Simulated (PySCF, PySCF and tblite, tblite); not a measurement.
# C₇H₈O: conformers and averaged spectra, part 2 of 2

PySCF and tblite. Atoms count from 0. Earlier steps stand in the parts before.

### 6 Couplings, conformer 2: B3LYP/6-31G*+pcJ-1

What the job is given:

```
{"job": {"xc": "B3LYP", "basis": {"default": "6-31G*", "H": "pcJ-1"}, "nuclei": ["H", "F", "P", "Si", "B"], "kind": "j"}, "charge": 0, "multiplicity": 1}
O     -2.603247     0.967795    -0.020579
C     -1.959288    -0.282615     0.067967
C     -0.461141    -0.121511     0.019486
C      0.126511     1.130026    -0.076002
C      1.505179     1.251869    -0.116102
C      2.306080     0.125163    -0.063360
C      1.723057    -1.128254     0.030915
C      0.347011    -1.251197     0.073213
H     -3.554732     0.829889     0.012207
H     -2.271886    -0.936166    -0.762744
H     -2.230269    -0.788789     1.009103
H     -0.506189     2.002001    -0.119204
H      1.953868     2.231910    -0.189288
H      3.381551     0.220528    -0.095875
H      2.343116    -2.012093     0.071244
H     -0.107218    -2.229610     0.147610
```

What it wrote:

```text
coarse grid: 13648 points
cycle   1  E = -346.7299768826  dE =  1.326e+00  |g| = 7.246e-01  |ddm| = 3.830e+00
cycle   2  E = -346.6374219716  dE =  9.255e-02  |g| = 1.012e+00  |ddm| = 1.693e+00
cycle   3  E = -346.8416749636  dE = -2.043e-01  |g| = 1.016e-01  |ddm| = 1.076e+00
cycle   4  E = -346.8436944307  dE = -2.019e-03  |g| = 4.207e-02  |ddm| = 1.373e-01
cycle   5  E = -346.8440923589  dE = -3.979e-04  |g| = 1.716e-02  |ddm| = 5.568e-02
cycle   6  E = -346.8441729794  dE = -8.062e-05  |g| = 4.249e-03  |ddm| = 2.042e-02
cycle   7  E = -346.8441778049  dE = -4.826e-06  |g| = 5.129e-04  |ddm| = 4.596e-03
final grid: 132640 points
cycle   8  E = -346.7775422139  dE = -4.049e-05  |g| = 6.142e-03  |ddm| = 3.403e-02
cycle   9  E = -346.7775411720  dE =  1.042e-06  |g| = 6.513e-03  |ddm| = 1.316e-02
cycle  10  E = -346.7775526911  dE = -1.152e-05  |g| = 3.442e-04  |ddm| = 7.039e-03
cycle  11  E = -346.7775527081  dE = -1.693e-08  |g| = 2.087e-04  |ddm| = 4.625e-04
cycle  12  E = -346.7775527179  dE = -9.846e-09  |g| = 3.533e-05  |ddm| = 1.906e-04
cycle  13  E = -346.7775527181  dE = -2.281e-10  |g| = 1.517e-05  |ddm| = 4.059e-05
converged SCF energy = -346.7775527181

Indirect spin-spin couplings (Hz)
  i      j    bonds     total        FC       PSO       DSO        SD
  8 H    9 H    3      1.423     1.572     0.709    -0.858         -
  8 H   10 H    3      1.398     1.550     0.713    -0.864         -
  8 H   11 H    5     -0.673    -0.045     1.456    -2.084         -
  8 H   12 H    6     -0.391     0.004     0.887    -1.282         -
  8 H   13 H    7     -0.367     0.025     0.807    -1.200         -
  8 H   14 H    6     -0.159     0.215     0.801    -1.176         -
  8 H   15 H    5     -0.280     0.048     0.836    -1.163         -
  9 H   10 H    2    -13.645   -13.389     1.652    -1.909         -
  9 H   11 H    4     -1.755    -1.369     0.855    -1.241         -
  9 H   12 H    5      0.220     0.625     0.807    -1.211         -
  9 H   13 H    6     -1.373    -1.003     0.711    -1.081         -
  9 H   14 H    5      0.162     0.416     0.556    -0.810         -
  9 H   15 H    4     -0.727    -1.099    -0.627     0.999         -
 10 H   11 H    4     -1.772    -1.401     0.823    -1.194         -
 10 H   12 H    5      0.227     0.627     0.799    -1.199         -
 10 H   13 H    6     -1.404    -1.035     0.709    -1.079         -
 10 H   14 H    5      0.173     0.430     0.562    -0.820         -
 10 H   15 H    4     -0.775    -1.124    -0.577     0.926         -
 11 H   12 H    3      8.966     9.114     0.123    -0.272         -
 11 H   13 H    4      0.518     1.154     1.174    -1.810         -
 11 H   15 H    4      1.014     1.692     1.248    -1.926         -
 12 H   13 H    3      8.383     8.616     0.217    -0.450         -
 12 H   14 H    4      0.463     1.132     1.224    -1.893         -
 13 H   14 H    3      8.363     8.587     0.224    -0.448         -
 13 H   15 H    4      0.339     0.995     1.196    -1.852         -
 14 H   15 H    3      8.727     8.935     0.133    -0.341         -
```

Wall time 14 s (1 thread of AMD EPYC 9R45, shared host); peak memory 0.92 GiB.

Key values: HOMO -6.36 eV, LUMO 0.14 eV; dipole 1.71 D.

### 7 The ensemble: properties at PBE0/pcSseg-1 in chloroform

What the job is given:

```
{"job": {"study": "conf", "smiles": "OCc1ccccc1", "search": {"seed": 3952, "n_embed": 90, "ff_keep": 18, "window": 2.0, "nmax": 10, "temps": [100, 200, 298.15, 400, 500], "t_ref": 298.15, "order": 0.002, "w0": 100.0}, "level": {"nmr": {"xc": "PBE0", "basis": "pcSseg-1", "solvent": "chloroform"}, "j": {"xc": "B3LYP", "basis": {"default": "6-31G*", "H": "pcJ-1"}, "nuclei": ["H", "F", "P", "Si", "B"]}}, "kind": "conf"}, "charge": 0, "multiplicity": 1}
O     -2.522793    -0.421856     1.200732
C     -2.064323     0.081580    -0.039240
C     -0.559937     0.051472    -0.139833
C      0.188994     1.188341     0.135477
C      1.571789     1.146021     0.091888
C      2.219379    -0.036557    -0.220938
C      1.479887    -1.176287    -0.489546
C      0.097991    -1.132674    -0.447834
H     -2.093538     0.071063     1.908868
H     -2.431267     1.107641    -0.191188
H     -2.513941    -0.566573    -0.795293
H     -0.313434     2.114766     0.378929
H      2.143920     2.037511     0.303474
H      3.298356    -0.069876    -0.255380
H      1.982009    -2.101117    -0.732823
H     -0.481210    -2.021104    -0.651971
```

What it wrote:

```text
conformer  sym    E(xTB)   E(DFT)   G(298.15 K)  weight  dipole/D
    1     C1      0.000    0.000    0.000   0.8083    1.896
    2     Cs      1.438    0.691    0.853   0.1917    2.254

mean shielding (ppm) by class
class atoms           100 K      200 K   298.15 K      400 K      500 K
  0 O  0            274.679    278.934    281.638    283.479    284.736
  1 C  1            115.241    115.583      115.8    115.948    116.049
  2 C  2             38.807       38.9     38.959     38.999     39.026
  3 C  3,7           51.716     52.264     52.613      52.85     53.012
  4 C  4,6           52.151     52.236      52.29     52.327     52.352
  5 C  5              53.07     53.298     53.443     53.541     53.609
  6 H  8             30.826     30.756     30.711     30.681      30.66
  7 H  9,10          26.778     26.731       26.7      26.68     26.666
  8 H  11,15         23.835     23.845     23.851     23.855     23.858
  9 H  12,14         23.847      23.85     23.853     23.854     23.855
 10 H  13             23.91     23.924     23.933     23.939     23.943
```

Run time: 61 s. Hardware: 1 thread of AMD EPYC 9R45, shared host. This counts the runs that the step sums up.

The search (ETKDG and KDG, MMFF94s, GFN2-xTB) embedded 90 structures, kept 2 distinct ones after the force field and 2 after xTB; 2 were carried on (window 2.0 kcal/mol at the search's own energies). Energies: PBE0/pcSseg-1 in chloroform with D3(BJ).

Conformer by conformer (298 K):

```csv
no.,group,mirror pair,ΔE xTB,ΔE DFT,ΔG,weight (%),μ (D),H8–O0–C1–C2 (°),O0–C1–C2–C3 (°),"A, B, C (GHz)"
1,C1,yes,0.00,0.00,0.00,80.8,1.90,55,-97,"4.72, 1.48, 1.23"
2,Cs,no,1.44,0.69,0.85,19.2,2.25,180,1,"5.01, 1.50, 1.17"
```

Energies in kcal/mol. ΔG holds xTB vibrations and rotation, symmetry numbers and mirror pairs.

Weights (%) by temperature:

```
no.  100 K  200 K  298 K  400 K  500 K
  1   95.2   86.4   80.8   77.0   74.5
  2    4.8   13.6   19.2   23.0   25.5
```

How the weights hang on the way they are made:

```csv
scheme,1,2,mean μ (D)
DFT free energy,81,19,1.97
"DFT energy, symmetry counted",87,13,1.94
DFT energy alone,76,24,1.98
"xTB energy, symmetry counted",96,4,1.91
xTB free energy,94,6,1.92
lowest conformer only,100,0,1.90
equal weights,50,50,2.08
```

Shifts against references run at the same level (¹⁷O H2O 342.2, ¹³C TMS 187.6, ¹H TMS 31.70 ppm of shielding), by class of atoms, at 298 K:

```csv
atoms,environment,no. 1,no. 2,average
C2,substituted aromatic carbon,148.8,147.8,148.6
"C4, C6",aromatic CH,135.5,134.5,135.3
"C3, C7",aromatic CH,136.2,129.9,135.0
C5,aromatic CH,134.6,132.0,134.1
C1,"sp3 CH2 bonded to O, on an aromatic ring",72.5,68.6,71.8
"H11, H15",hydrogen on an aromatic CH,7.87,7.76,7.85
"H12, H14",hydrogen on an aromatic CH,7.85,7.81,7.84
H13,hydrogen on an aromatic CH,7.80,7.64,7.77
"H9, H10","hydrogen on an sp3 CH2 bonded to O, on an aromatic ring",4.89,5.44,5.00
H8,hydrogen on an alcohol oxygen,0.83,1.63,0.99
O0,alcohol oxygen,69.9,21.3,60.6
```

Couplings (Hz, B3LYP/6-31G*+pcJ-1; one pair named for each class), from conformers that hold 100 % of the weight:

| pair | bonds | no. 1 | no. 2 | average |
| --- | --- | --- | --- | --- |
| H9–H10 | 2 | -11.1 | -13.6 | -11.6 |
| H11–H12 | 3 | 8.6 | 8.8 | 8.6 |
| H12–H13 | 3 | 8.4 | 8.4 | 8.4 |
| H8–H9 | 3 | 8.2 | 1.4 | 6.9 |
| H11–H15 | 4 | 1.0 | 1.0 | 1.0 |

Effective distances for nuclear Overhauser effects, ⟨r⁻⁶⟩^(−1/6) over all pairs of two classes (Å): H8···H9 2.47; H12···H13 2.47; H9···H11 2.75; H11···H12 2.76; H8···H11 3.36.

### 8 Shieldings, conformer 1: OLYP/pcSseg-1 in chloroform

What the job is given:

```
{"job": {"xc": "OLYP", "basis": "pcSseg-1", "solvent": "chloroform", "scf": {"guess": "huckel"}, "kind": "nmr", "pop": false}, "charge": 0, "multiplicity": 1}
O     -2.522793    -0.421856     1.200732
C     -2.064323     0.081580    -0.039240
C     -0.559937     0.051472    -0.139833
C      0.188994     1.188341     0.135477
C      1.571789     1.146021     0.091888
C      2.219379    -0.036557    -0.220938
C      1.479887    -1.176287    -0.489546
C      0.097991    -1.132674    -0.447834
H     -2.093538     0.071063     1.908868
H     -2.431267     1.107641    -0.191188
H     -2.513941    -0.566573    -0.795293
H     -0.313434     2.114766     0.378929
H      2.143920     2.037511     0.303474
H      3.298356    -0.069876    -0.255380
H      1.982009    -2.101117    -0.732823
H     -0.481210    -2.021104    -0.651971
```

What it wrote:

```text
final grid: 132640 points
cycle   1  E = -337.5686325833  dE =  5.890e+00  |g| = 4.683e+00  |ddm| = 6.233e+00
cycle   2  E = -271.0066573921  dE =  6.656e+01  |g| = 1.414e+01  |ddm| = 7.595e+01
cycle   3  E = -337.2773854010  dE = -6.627e+01  |g| = 5.989e+00  |ddm| = 7.031e+01
cycle   4  E = -345.8399134868  dE = -8.563e+00  |g| = 1.857e+00  |ddm| = 1.225e+01
cycle   5  E = -346.3107666654  dE = -4.709e-01  |g| = 1.005e+00  |ddm| = 1.688e+00
cycle   6  E = -346.4348231998  dE = -1.241e-01  |g| = 7.868e-01  |ddm| = 1.664e+00
cycle   7  E = -346.5985078694  dE = -1.637e-01  |g| = 2.529e-01  |ddm| = 8.821e-01
cycle   8  E = -346.6083484884  dE = -9.841e-03  |g| = 1.204e-01  |ddm| = 3.077e-01
cycle   9  E = -346.6111829224  dE = -2.834e-03  |g| = 1.715e-02  |ddm| = 1.286e-01
cycle  10  E = -346.6112312318  dE = -4.831e-05  |g| = 9.274e-03  |ddm| = 2.268e-02
cycle  11  E = -346.6112520623  dE = -2.083e-05  |g| = 1.348e-03  |ddm| = 8.807e-03
cycle  12  E = -346.6112522498  dE = -1.875e-07  |g| = 1.057e-03  |ddm| = 2.203e-03
cycle  13  E = -346.6112525736  dE = -3.238e-07  |g| = 1.429e-04  |ddm| = 1.116e-03
cycle  14  E = -346.6112525786  dE = -4.971e-09  |g| = 4.435e-05  |ddm| = 1.689e-04
cycle  15  E = -346.6112525791  dE = -4.609e-10  |g| = 1.299e-05  |ddm| = 4.850e-05
converged SCF energy = -346.6112525791

GIAO shielding tensors (ppm)
atom      isotropic    diamagn.    paramagn.     s11        s22        s33       span
  0 O      257.367     389.611    -132.244    216.513    246.991    308.596     92.083
  1 C      109.770     240.978    -131.208     91.659    105.116    132.536     40.877
  2 C       42.300     260.164    -217.864    -46.930      1.195    172.635    219.566
  3 C       56.153     249.516    -193.363    -41.675     48.595    161.538    203.213
  4 C       55.691     251.379    -195.688    -47.628     42.904    171.796    219.424
  5 C       56.461     250.991    -194.530    -47.565     43.057    173.890    221.454
  6 C       55.449     251.410    -195.961    -48.100     42.321    172.127    220.227
  7 C       53.966     248.821    -194.855    -45.112     42.632    164.378    209.490
  8 H       31.050      32.418      -1.369     23.076     30.489     39.584     16.508
  9 H       26.656      29.323      -2.667     22.809     26.548     30.612      7.803
 10 H       26.892      28.676      -1.784     23.949     26.602     30.124      6.175
 11 H       24.203      33.394      -9.191     20.984     23.476     28.149      7.165
 12 H       24.085      30.815      -6.730     20.893     24.374     26.988      6.096
 13 H       24.122      30.303      -6.181     21.051     24.496     26.820      5.769
 14 H       24.030      30.721      -6.691     20.857     24.301     26.931      6.074
 15 H       23.954      32.922      -8.968     20.548     23.012     28.301      7.754
```

Run time: 14 s. Hardware: 1 thread of AMD EPYC 9R45, shared host; peak memory 0.95 GiB.

In short: HOMO -5.84 eV, LUMO -1.01 eV; dipole 1.73 D.

### 9 Shieldings, conformer 2: OLYP/pcSseg-1 in chloroform

What the job is given:

```
{"job": {"xc": "OLYP", "basis": "pcSseg-1", "solvent": "chloroform", "scf": {"guess": "huckel"}, "kind": "nmr", "pop": false}, "charge": 0, "multiplicity": 1}
O     -2.603247     0.967795    -0.020579
C     -1.959288    -0.282615     0.067967
C     -0.461141    -0.121511     0.019486
C      0.126511     1.130026    -0.076002
C      1.505179     1.251869    -0.116102
C      2.306080     0.125163    -0.063360
C      1.723057    -1.128254     0.030915
C      0.347011    -1.251197     0.073213
H     -3.554732     0.829889     0.012207
H     -2.271886    -0.936166    -0.762744
H     -2.230269    -0.788789     1.009103
H     -0.506189     2.002001    -0.119204
H      1.953868     2.231910    -0.189288
H      3.381551     0.220528    -0.095875
H      2.343116    -2.012093     0.071244
H     -0.107218    -2.229610     0.147610
```

What it wrote:

```text
final grid: 132640 points
cycle   1  E = -337.4015619910  dE =  6.065e+00  |g| = 4.618e+00  |ddm| = 6.345e+00
cycle   2  E = -269.8938978144  dE =  6.751e+01  |g| = 1.413e+01  |ddm| = 8.059e+01
cycle   3  E = -335.1739952760  dE = -6.528e+01  |g| = 6.368e+00  |ddm| = 7.396e+01
cycle   4  E = -345.7085499542  dE = -1.053e+01  |g| = 2.064e+00  |ddm| = 2.753e+01
cycle   5  E = -346.1962936636  dE = -4.877e-01  |g| = 1.166e+00  |ddm| = 1.881e+00
cycle   6  E = -346.3995465361  dE = -2.033e-01  |g| = 8.799e-01  |ddm| = 1.873e+00
cycle   7  E = -346.5881342871  dE = -1.886e-01  |g| = 3.242e-01  |ddm| = 1.012e+00
cycle   8  E = -346.6039233965  dE = -1.579e-02  |g| = 1.599e-01  |ddm| = 4.505e-01
cycle   9  E = -346.6091706911  dE = -5.247e-03  |g| = 2.384e-02  |ddm| = 1.745e-01
cycle  10  E = -346.6092412648  dE = -7.057e-05  |g| = 1.622e-02  |ddm| = 3.821e-02
cycle  11  E = -346.6093151860  dE = -7.392e-05  |g| = 2.664e-03  |ddm| = 1.731e-02
cycle  12  E = -346.6093164803  dE = -1.294e-06  |g| = 1.378e-03  |ddm| = 3.430e-03
cycle  13  E = -346.6093169771  dE = -4.968e-07  |g| = 8.786e-05  |ddm| = 1.298e-03
cycle  14  E = -346.6093169782  dE = -1.135e-09  |g| = 5.626e-05  |ddm| = 1.397e-04
cycle  15  E = -346.6093169787  dE = -4.927e-10  |g| = 3.333e-05  |ddm| = 7.216e-05
cycle  16  E = -346.6093169790  dE = -3.068e-10  |g| = 7.140e-06  |ddm| = 3.947e-05
converged SCF energy = -346.6093169790

GIAO shielding tensors (ppm)
atom      isotropic    diamagn.    paramagn.     s11        s22        s33       span
  0 O      307.126     384.837     -77.710    269.910    278.668    372.801    102.892
  1 C      113.456     242.538    -129.082     92.389     95.425    152.553     60.165
  2 C       43.266     258.071    -214.805    -48.558     15.643    162.714    211.272
  3 C       61.594     246.634    -185.040    -40.359     41.399    183.742    224.101
  4 C       56.231     251.252    -195.020    -48.585     44.235    173.044    221.629
  5 C       58.790     250.520    -191.730    -42.692     46.938    172.126    214.818
  6 C       57.137     250.920    -193.782    -46.857     45.447    172.822    219.679
  7 C       60.246     247.911    -187.665    -37.097     48.256    169.579    206.676
  8 H       30.285      28.482       1.803     20.122     27.194     43.539     23.417
  9 H       26.151      28.777      -2.626     20.414     27.107     30.931     10.517
 10 H       26.142      28.740      -2.598     20.446     27.115     30.865     10.419
 11 H       23.897      32.642      -8.745     19.498     22.544     29.649     10.151
 12 H       24.060      30.539      -6.479     20.838     24.289     27.054      6.216
 13 H       24.272      30.062      -5.790     21.093     24.867     26.856      5.762
 14 H       24.152      30.327      -6.175     20.929     24.588     26.941      6.012
 15 H       24.433      32.568      -8.134     20.874     23.767     28.657      7.783
```

It took 14 s on 1 thread of AMD EPYC 9R45, shared host; peak memory 0.99 GiB.

This run: HOMO -5.64 eV, LUMO -0.83 eV; dipole 2.16 D.

### 10 The ensemble: properties at OLYP/pcSseg-1 in chloroform

What the job is given:

```
{"job": {"study": "conf", "smiles": "OCc1ccccc1", "search": {"seed": 3952, "n_embed": 90, "ff_keep": 18, "window": 2.0, "nmax": 10, "temps": [100, 200, 298.15, 400, 500], "t_ref": 298.15, "order": 0.002, "w0": 100.0}, "level": {"nmr": {"xc": "OLYP", "basis": "pcSseg-1", "solvent": "chloroform", "scf": {"guess": "huckel"}}, "change": "OLYP/pcSseg-1; solvent chloroform; guess huckel", "top": 4}, "kind": "conf"}, "charge": 0, "multiplicity": 1}
O     -2.522793    -0.421856     1.200732
C     -2.064323     0.081580    -0.039240
C     -0.559937     0.051472    -0.139833
C      0.188994     1.188341     0.135477
C      1.571789     1.146021     0.091888
C      2.219379    -0.036557    -0.220938
C      1.479887    -1.176287    -0.489546
C      0.097991    -1.132674    -0.447834
H     -2.093538     0.071063     1.908868
H     -2.431267     1.107641    -0.191188
H     -2.513941    -0.566573    -0.795293
H     -0.313434     2.114766     0.378929
H      2.143920     2.037511     0.303474
H      3.298356    -0.069876    -0.255380
H      1.982009    -2.101117    -0.732823
H     -0.481210    -2.021104    -0.651971
```

What it wrote:

```text
conformer  sym    E(xTB)   E(DFT)   G(298.15 K)  weight  dipole/D
    1     C1      0.000    0.000    0.000   0.9354    1.728
    2     Cs      1.438    1.422    1.584   0.0646    2.157

mean shielding (ppm) by class
class atoms           100 K      200 K   298.15 K      400 K      500 K
  0 O  0             257.43     258.58    260.579    262.649    264.391
  1 C  1            109.775     109.86    110.008    110.162    110.291
  2 C  2             42.301     42.323     42.362     42.402     42.436
  3 C  3,7           55.067     55.202     55.438     55.682     55.887
  4 C  4,6           55.571     55.597     55.642     55.688     55.727
  5 C  5             56.464     56.518     56.611     56.708      56.79
  6 H  8             31.049     31.031       31.0     30.968     30.942
  7 H  9,10          26.773     26.759     26.734     26.707     26.685
  8 H  11,15         24.078      24.08     24.084     24.087      24.09
  9 H  12,14         24.057     24.059     24.061     24.063     24.064
 10 H  13            24.122     24.126     24.132     24.138     24.143
```

Wall time 28 s (1 thread of AMD EPYC 9R45, shared host). This counts the runs that the step sums up.

Against the first level, at 298 K (shieldings, ppm; largest changes first):

```
   atoms  PBE0/pcSseg-1 in chloroform  OLYP/pcSseg-1 in chloroform  change
      O0                        281.6                        260.6   -21.1
      C1                        115.8                        110.0    -5.8
      C2                         39.0                         42.4    +3.4
  C4, C6                         52.3                         55.6    +3.4
      C5                         53.4                         56.6    +3.2
  C3, C7                         52.6                         55.4    +2.8
      H8                        30.71                        31.00   +0.29
H11, H15                        23.85                        24.08   +0.23
H12, H14                        23.85                        24.06   +0.21
     H13                        23.93                        24.13   +0.20
```

Weights: from PBE0/pcSseg-1 in chloroform energies 1: 81 %, 2: 19 %; from OLYP/pcSseg-1 in chloroform energies 1: 94 %, 2: 6 % (with a dispersion term where the level has one and the same thermal terms, so they don't follow from the SCF energies alone). Times: 61 s and 28 s.

### 11 Outcome

What follows sums up all 2 parts.

| quantity | value |
| --- | --- |
| conformers | 2; the first in weight is no. 1 (C1), 81 % at 298 K |
| root-mean-square dipole | 1.97 D |
| averaged ¹³C shifts (PBE0/pcSseg-1 in chloroform) | 148.6, 135.3, 135.0, 134.1, 71.8 ppm |
| averaged ¹H shifts (PBE0/pcSseg-1 in chloroform) | 7.85, 7.84, 7.77, 5.00, 0.99 ppm |

Conformer 1 leads with 81 % at 298 K, and its share goes from 95 % at 100 K to 74 % at 500 K. Among conformers over 5 %, H8 differs by 0.80 ppm, while the average moves by 0.17 ppm from 100 to 500 K. Among vicinal couplings, H8–H9 differs most between the conformers listed (8.2 for no. 1, 1.4 for no. 2; average 6.9 Hz). Protons on O, N, S or Se exchange and bind to solvent, so their values hold for the lone molecule only. Going from PBE0/pcSseg-1 in chloroform to OLYP/pcSseg-1 in chloroform moves O0 most, by 21.1 ppm of raw shielding; the energies behind both averages, dispersion terms included where typed, rank the same conformer first.
